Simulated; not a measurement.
Below is the output of a Python script on the program's Python interface that makes a single point in a Gaussian basis of C3H8AlF, SMILES [CH3][Al]([CH3])[CH2]F. Write a script that gives it. Settings: B97, 6-31G* basis, multiplicity 1.

```xyz
13

C    -1.8455   -0.3628   -0.5230
Al   -0.0107   -0.0147    0.0164
C     1.0407   -1.5159    0.7279
C     0.8732    1.8098   -0.1605
F     0.7717    2.1824   -1.4993
H    -2.4802   -0.6582    0.3358
H    -2.3003    0.6342   -0.9061
H    -1.8850   -1.0649   -1.3450
H     2.0956   -1.1376    1.0333
H     0.5889   -1.9124    1.6799
H     1.1322   -2.3211    0.0017
H     1.8690    1.7793    0.2148
H     0.1709    2.5474    0.4390
```

Running `python energy_c3h8alf.py` prints:
```text
crystal:
  periodic: [false, false, false]
  atoms:
    - { symbol: C, position_ang: [-1.8455, -0.3628, -0.523] }
    - { symbol: Al, position_ang: [-0.0107, -0.0147, 0.0164] }
    - { symbol: C, position_ang: [1.0407, -1.5159, 0.7279] }
    - { symbol: C, position_ang: [0.8732, 1.8098, -0.1605] }
    - { symbol: F, position_ang: [0.7717, 2.1824, -1.4993] }
    - { symbol: H, position_ang: [-2.4802, -0.6582, 0.3358] }
    - { symbol: H, position_ang: [-2.3003, 0.6342, -0.9061] }
    - { symbol: H, position_ang: [-1.885, -1.0649, -1.345] }
    - { symbol: H, position_ang: [2.0956, -1.1376, 1.0333] }
    - { symbol: H, position_ang: [0.5889, -1.9124, 1.6799] }
    - { symbol: H, position_ang: [1.1322, -2.3211, 0.0017] }
    - { symbol: H, position_ang: [1.869, 1.7793, 0.2148] }
    - { symbol: H, position_ang: [0.1709, 2.5474, 0.439] }
basis:
  gaussian:
    orbitals: "6-31G*"
hamiltonian:
  xc:
    name: B97
output:
  orbitals: {}
  forces: true

E = -12551.399014 eV = -461.2554061 Ha
converged: True  doubts: none
mean field: -461.2554061 Ha, <S^2> = 0.0000, stability: minimum
largest force 3.725 eV/A, rms 1.002
   atom  mulliken  lowdin
0     C    -0.759  -0.492
1    Al     0.727   0.183
2     C    -0.754  -0.500
3     C    -0.214  -0.225
4     F    -0.313  -0.078
5     H     0.177   0.148
6     H     0.163   0.147
7     H     0.186   0.148
8     H     0.152   0.140
9     H     0.169   0.146
10    H     0.182   0.145
11    H     0.161   0.117
12    H     0.123   0.121
dipole (e A): [-0.0436 -0.1447  0.2963]
HOMO -6.393 eV, LUMO -0.838 eV, gap 5.555 eV
```

One script that gives this output:

The script, `energy_c3h8alf.py`:
```python
"""Single point of C3H8AlF in a Gaussian basis."""

from pathlib import Path

import dft
import numpy as np
import pandas as pd

GEOMETRY = """
C    -1.84550   -0.36280   -0.52300
Al   -0.01070   -0.01470    0.01640
C     1.04070   -1.51590    0.72790
C     0.87320    1.80980   -0.16050
F     0.77170    2.18240   -1.49930
H    -2.48020   -0.65820    0.33580
H    -2.30030    0.63420   -0.90610
H    -1.88500   -1.06490   -1.34500
H     2.09560   -1.13760    1.03330
H     0.58890   -1.91240    1.67990
H     1.13220   -2.32110    0.00170
H     1.86900    1.77930    0.21480
H     0.17090    2.54740    0.43900
"""

system = dft.Crystal.molecule()
for line in GEOMETRY.strip().splitlines():
    symbol, *xyz = line.split()
    system = system.atom(symbol, [float(v) for v in xyz])

job = (
    system.calculation()
    .basis(gaussian="6-31G*")
    .functional(dft.LibraryFunctional("B97"))
    .forces()
    .orbitals()
)
print(job.to_yaml())
result = job.run(threads=1, runs_dir="out")
report = result.report

print(f"E = {report['free_energy_ev']:.6f} eV = {report['free_energy_ev'] / 27.211386246:.7f} Ha")
print("converged:", report["converged"], " doubts:", report["published_state_doubts"] or "none")

state = report["mean_field"]["state"]
print(f"mean field: {state['energy']['hartree']:.7f} Ha, <S^2> = {abs(state['spin_squared']):.4f}, stability: {state.get('stability', {}).get('kind')}")

symbols = [site.symbol for site in system.cartesian_sites]
forces = np.array(report["forces_ev_ang"])
print("largest force", round(float(np.linalg.norm(forces, axis=1).max()), 4), "eV/A, rms", round(float(np.sqrt((forces ** 2).mean())), 4))

charges = report["charge_distribution"]
table = pd.DataFrame({"atom": symbols, "mulliken": charges["mulliken_charges_e"], "lowdin": charges["lowdin_charges_e"]})
print(table.round(3).to_string())
print("dipole (e A):", np.round(charges["dipole_moment_e_ang"], 4) + 0.0)

lines = Path(report["orbitals_path"]).read_text().splitlines()
field_of = lambda key: [line.split("=")[1].strip() for line in lines if line.startswith(key)]
orbitals = [(27.211386 * float(e), s, float(n)) for e, s, n in zip(field_of("Ene="), field_of("Spin="), field_of("Occup="))]
homo = max(e for e, _, n in orbitals if n > 0.5)
lumo = min(e for e, _, n in orbitals if n < 0.5)
print(f"HOMO {homo:.3f} eV, LUMO {lumo:.3f} eV, gap {lumo - homo:.3f} eV")
```

Total energies depend on the basis set; only differences at equal settings carry meaning. The geometry is a force-field or estimated start, not a minimum of this method, and the basis set is short of its limit. The Löwdin charges here are taken after orthogonalising the functions within each atom; they differ from plain Löwdin charges, and their signs can be unphysical. Levels such as HOMO and LUMO are orbital energies: with these approximate functionals they aren't the ionisation energy and electron affinity, and their gap isn't the fundamental gap. Run time: 11 s on 1 thread of Arm Neoverse V2, on a shared host, peak memory 0.34 GiB.
